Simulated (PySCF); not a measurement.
# C₆H₁₀OSi: runs on many settings, part 3 of 3

PySCF 2.14.0. Atoms count from 0. Earlier steps stand in the parts before.

### 6 Indirect couplings: PBE0/pcseg-1

The job: settings as JSON, then the geometry in Å.

```
{"job": {"kind": "j", "xc": "PBE0", "basis": "pcseg-1", "scf": {"conv": 0.001, "max_cycle": 88}}, "charge": 0, "multiplicity": 1}
C      3.998821    -0.942964    -0.344146
C      2.783537    -0.488971    -0.041376
C      1.605970    -0.832059    -0.794204
C      0.348986    -0.414931    -0.550582
C     -0.074181     0.456671     0.509112
C     -1.349108     0.829621     0.689205
O     -2.346418     0.417987    -0.110810
Si    -3.947463     0.706026    -0.122404
H      4.867747    -0.676041     0.232227
H      4.162438    -1.601473    -1.181794
H      2.659814     0.168453     0.807935
H      1.773565    -1.493116    -1.635574
H     -0.446133    -0.752973    -1.202133
H      0.659752     0.838304     1.200622
H     -1.628755     1.490528     1.501618
H     -4.205127     2.139598    -0.276529
H     -4.556041     0.249514     1.129079
H     -4.316166    -0.087859    -1.281885
```

Level: PBE0/pcseg-1 indirect spin-spin coupling, non-relativistic, gas phase.

Output:

```text
final grid: 144104 points
cycle   1  E = -598.6852623723  dE =  1.082e+00  |g| = 5.933e-01  |ddm| = 4.430e+00
cycle   2  E = -598.6196221459  dE =  6.564e-02  |g| = 8.399e-01  |ddm| = 1.482e+00
cycle   3  E = -598.7608434286  dE = -1.412e-01  |g| = 8.493e-02  |ddm| = 9.345e-01
cycle   4  E = -598.7621426198  dE = -1.299e-03  |g| = 3.464e-02  |ddm| = 1.093e-01
cycle   5  E = -598.7624087123  dE = -2.661e-04  |g| = 1.436e-02  |ddm| = 4.755e-02
converged SCF energy = -598.7624087123

Indirect spin-spin couplings (Hz)
  i      j    bonds     total        FC       PSO       DSO        SD
  0 C    1 C    1     92.356   101.458    -9.245     0.143         -
  0 C    2 C    2     -6.256    -6.316     0.101    -0.041         -
  0 C    3 C    3     13.935    13.318     0.699    -0.082         -
  0 C    4 C    4     -4.532    -4.496     0.005    -0.041         -
  0 C    5 C    5      5.019     4.983     0.078    -0.042         -
  0 C    6 O    6     -0.621    -0.582    -0.055     0.015         -
  0 C    8 H    1    164.113   163.478     0.075     0.560         -
  0 C    9 H    1    160.228   159.604     0.027     0.597         -
  0 C   10 H    2     -4.218    -2.437    -1.262    -0.518         -
  0 C   11 H    3      6.517     6.770    -0.231    -0.022         -
  0 C   12 H    4     -3.326    -3.359     0.345    -0.311         -
  0 C   13 H    5      0.941     0.944     0.112    -0.115         -
  0 C   14 H    6     -2.375    -2.324     0.110    -0.161         -
  0 C   15 H    8      0.177     0.218     0.058    -0.100         -
  0 C   16 H    8      0.178     0.219     0.058    -0.100         -
  1 C    2 C    1     74.898    77.831    -3.158     0.226         -
  1 C    3 C    2     -6.226    -6.310     0.104    -0.020         -
  1 C    4 C    3      8.316     8.366    -0.088     0.038         -
  1 C    5 C    4     -4.374    -4.374     0.027    -0.028         -
  1 C    6 O    5      0.266     0.240     0.014     0.012         -
  1 C    8 H    2     -3.950    -2.120    -1.300    -0.531         -
  1 C    9 H    2     -4.695    -2.761    -1.421    -0.513         -
  1 C   10 H    1    151.164   150.277    -0.021     0.909         -
  1 C   11 H    2      0.255     0.959    -0.451    -0.254         -
  1 C   12 H    3     10.167    10.397     0.201    -0.431         -
  1 C   13 H    4     -0.953    -1.018    -0.255     0.320         -
  1 C   14 H    5      2.080     2.126     0.078    -0.123         -
  1 C   15 H    7     -0.241    -0.192     0.046    -0.094         -
  1 C   16 H    7     -0.242    -0.194     0.046    -0.094         -
  2 C    3 C    1     98.606   107.148    -8.751     0.209         -
  2 C    4 C    2     -6.019    -5.993    -0.012    -0.014         -
  2 C    5 C    3     13.459    12.712     0.811    -0.064         -
  2 C    6 O    4     -0.904    -0.974     0.057     0.014         -
  2 C    8 H    3     12.664    12.916     0.230    -0.482         -
  2 C    9 H    3      8.943     9.070    -0.155     0.027         -
  2 C   10 H    2      1.610     2.248    -0.386    -0.252         -
  2 C   11 H    1    156.039   155.056     0.074     0.909         -
  2 C   12 H    2     -5.540    -3.983    -1.220    -0.337         -
  2 C   13 H    3      4.116     4.387    -0.265    -0.006         -
  2 C   14 H    4     -3.752    -3.839     0.388    -0.301         -
  2 C   15 H    6      0.328     0.394     0.080    -0.146         -
  2 C   16 H    6      0.331     0.397     0.079    -0.145         -
  2 C   17 H    6     -0.212    -0.185     0.054    -0.081         -
  3 C    4 C    1     76.674    79.699    -3.276     0.251         -
  3 C    5 C    2     -8.795    -8.954     0.158     0.001         -
  3 C    6 O    3     -1.964    -2.025     0.094    -0.032         -
  3 C    7 Si   4      0.207     0.158     0.009     0.032     0.009
  3 C    8 H    4     -3.146    -3.148     0.314    -0.312         -
  3 C    9 H    4     -3.951    -4.005     0.295    -0.241         -
  3 C   10 H    3      3.968     4.214    -0.256     0.010         -
  3 C   11 H    2     -4.575    -2.969    -1.260    -0.347         -
  3 C   12 H    1    156.850   155.918    -0.052     0.984         -
  3 C   13 H    2     -1.194    -0.523    -0.432    -0.238         -
  3 C   14 H    3      7.852     8.100     0.196    -0.444         -
  3 C   15 H    5     -0.392    -0.295     0.058    -0.155         -
  3 C   16 H    5     -0.395    -0.298     0.058    -0.155         -
  4 C    5 C    1    105.936   114.032    -8.343     0.247         -
  4 C    6 O    2     -6.589    -8.387     1.795     0.004         -
  4 C    7 Si   3     -4.349    -3.938    -0.285     0.066    -0.192
  4 C    8 H    5      2.011     2.071     0.072    -0.133         -
  4 C    9 H    5      2.046     2.125     0.104    -0.183         -
  4 C   10 H    4     -0.985    -1.087    -0.255     0.356         -
  4 C   11 H    3      9.629     9.870     0.185    -0.427         -
  4 C   12 H    2     -0.884    -0.307    -0.421    -0.156         -
  4 C   13 H    1    156.829   155.581     0.243     1.005         -
  4 C   14 H    2      4.860     6.134    -0.915    -0.359         -
  4 C   15 H    4      0.457     0.553     0.125    -0.222         -
  4 C   16 H    4      0.460     0.557     0.125    -0.222         -
  4 C   17 H    4     -0.492    -0.344     0.102    -0.250         -
  5 C    6 O    1      5.094     1.865     3.390    -0.162         -
  5 C    7 Si   2      1.025     0.648     0.361     0.064    -0.049
  5 C    8 H    6     -2.318    -2.298     0.116    -0.136         -
  5 C    9 H    6     -2.166    -2.129     0.122    -0.159         -
  5 C   10 H    5      1.067     1.008     0.093    -0.033         -
  5 C   11 H    4     -3.308    -3.402     0.374    -0.280         -
  5 C   12 H    3      5.985     6.243    -0.334     0.076         -
  5 C   13 H    2      3.074     4.531    -1.206    -0.251         -
  5 C   14 H    1    177.703   176.748    -0.138     1.093         -
  5 C   15 H    3     -0.319    -0.191    -0.010    -0.118         -
  5 C   16 H    3     -0.327    -0.199    -0.009    -0.119         -
  5 C   17 H    3      6.319     6.687     0.132    -0.500         -
  6 O    7 Si   1     -9.758    -5.544    -4.556     0.055     0.288
  6 O    8 H    7      0.262     0.245    -0.045     0.062         -
  6 O    9 H    7      0.240     0.222    -0.029     0.046         -
  6 O   11 H    5      0.438     0.403    -0.012     0.047         -
  6 O   13 H    3     -6.222    -6.811     0.340     0.249         -
  6 O   14 H    2     -2.948    -3.114     0.029     0.137         -
  6 O   15 H    2     -3.214    -3.319    -0.065     0.169         -
  6 O   16 H    2     -3.210    -3.314    -0.066     0.169         -
  6 O   17 H    2    -14.352   -14.351    -0.029     0.029         -
  7 Si  13 H    4     -0.954    -0.995    -0.169     0.248    -0.037
  7 Si  14 H    3     -2.765    -2.981     0.162     0.059    -0.005
  7 Si  15 H    1   -205.107  -205.354     1.163    -0.241    -0.675
  7 Si  16 H    1   -205.167  -205.414     1.164    -0.241    -0.676
  7 Si  17 H    1   -232.219  -232.480     1.236    -0.247    -0.728
  8 H    9 H    2     -2.473    -1.638     2.747    -3.582         -
  8 H   10 H    3      8.543     9.015     0.144    -0.616         -
  8 H   11 H    4     -2.270    -1.571     1.042    -1.741         -
  8 H   12 H    5      1.715     2.133     0.823    -1.241         -
  8 H   13 H    6     -0.474    -0.411     0.145    -0.208         -
  8 H   14 H    7      0.934     1.090     0.318    -0.474         -
  8 H   15 H    9     -0.258    -0.102     0.206    -0.361         -
  8 H   16 H    9     -0.258    -0.103     0.206    -0.361         -
  9 H   10 H    3     12.366    14.013     1.638    -3.285         -
  9 H   11 H    4     -0.873    -1.369    -0.948     1.444         -
  9 H   12 H    5      1.425     1.652     0.502    -0.729         -
  9 H   13 H    6     -0.681    -0.396     0.523    -0.809         -
  9 H   14 H    7      0.784     1.022     0.445    -0.683         -
  9 H   15 H    9     -0.263    -0.096     0.200    -0.367         -
  9 H   16 H    9     -0.263    -0.097     0.200    -0.367         -
 10 H   11 H    3      8.069     9.255     1.782    -2.968         -
 10 H   12 H    4     -2.078    -1.430     1.035    -1.683         -
 10 H   13 H    5      1.158     0.016    -2.148     3.291         -
 10 H   14 H    6     -0.465    -0.482     0.103    -0.086         -
 10 H   17 H    8     -0.215    -0.024     0.249    -0.440         -
 11 H   12 H    3      9.571     9.748    -0.117    -0.061         -
 11 H   13 H    4     -2.046    -1.367     1.050    -1.729         -
 11 H   14 H    5      1.859     2.254     0.875    -1.270         -
 11 H   15 H    7     -0.421    -0.159     0.293    -0.554         -
 11 H   16 H    7     -0.421    -0.161     0.292    -0.553         -
 12 H   13 H    3      8.243     9.348     1.735    -2.839         -
 12 H   14 H    4     -2.412    -1.724     1.130    -1.818         -
 12 H   15 H    6     -0.267     0.107     0.228    -0.602         -
 12 H   16 H    6     -0.265     0.107     0.226    -0.598         -
 12 H   17 H    6      0.228    -0.036    -0.380     0.643         -
 13 H   14 H    3      5.235     5.348    -0.016    -0.097         -
 13 H   15 H    5     -0.552    -0.226     0.453    -0.779         -
 13 H   16 H    5     -0.556    -0.229     0.453    -0.780         -
 13 H   17 H    5     -0.338     0.207     0.652    -1.197         -
 14 H   15 H    4      0.347     0.208    -0.181     0.319         -
 14 H   16 H    4      0.344     0.211    -0.176     0.309         -
 14 H   17 H    4     -1.515    -0.352     0.829    -1.993         -
 15 H   16 H    2      8.994    10.535     0.488    -2.029         -
 15 H   17 H    2      4.983     6.911     0.549    -2.476         -
 16 H   17 H    2      4.999     6.926     0.549    -2.476         -
```

Wall time 74 s (1 thread of Intel Xeon Platinum 8259CL at 2.50GHz, shared host); peak memory 0.85 GiB.

A normal end doesn't make this result sound: the state lies near a triplet instability (lowest triplet Hessian root 0.041 Eh), which can inflate the couplings, so they are set aside; the SCF threshold of 0.001 Eh is far too loose. Its HOMO lies at -5.83 eV, against -5.81 eV in step 2 (PBE0/pcSseg-1), a different level, so the two don't compare directly.

### 7 What came out

This closing draws on all 3 parts.

| quantity | value |
| --- | --- |
| ¹³C shifts against TMS (PBE0/pcSseg-1) | 147.2, 140.0, 134.1, 130.0, 123.5, 115.0 ppm |
| ¹H shifts against TMS (PBE0/pcSseg-1, means over atoms taken as alike) | 7.07, 6.88, 6.35, 6.13, 6.04, 5.47, 5.39, 5.06 ppm |
| ¹⁷O shifts against H2O (PBE0/pcSseg-1) | 93.0 ppm |
| ²⁹Si shifts against TMS (PBE0/pcSseg-1) | -36.0 ppm |
| lowest singlet (PBE0/def2-SVPD) | 4.48 eV (277 nm), f = 0.995 |
| lowest triplet | 2.42 eV |
| property runs in this session | 5, of which 1 failed and 2 gave unsound results |

Single values in the summary come from the first run of each kind that ended normally (PBE0/pcSseg-1; PBE0/def2-SVPD), which need not be the best level. At PBE0/pcSseg-1: Shielding is most anisotropic at C1 (span 241 ppm, paramagnetic term -208 ppm). The lowest singlet, at 4.48 eV, is HOMO→LUMO 0.97 and is bright. The lowest triplet lies 2.06 eV below the lowest singlet (triplets in Tamm-Dancoff, singlets in full TDDFT).
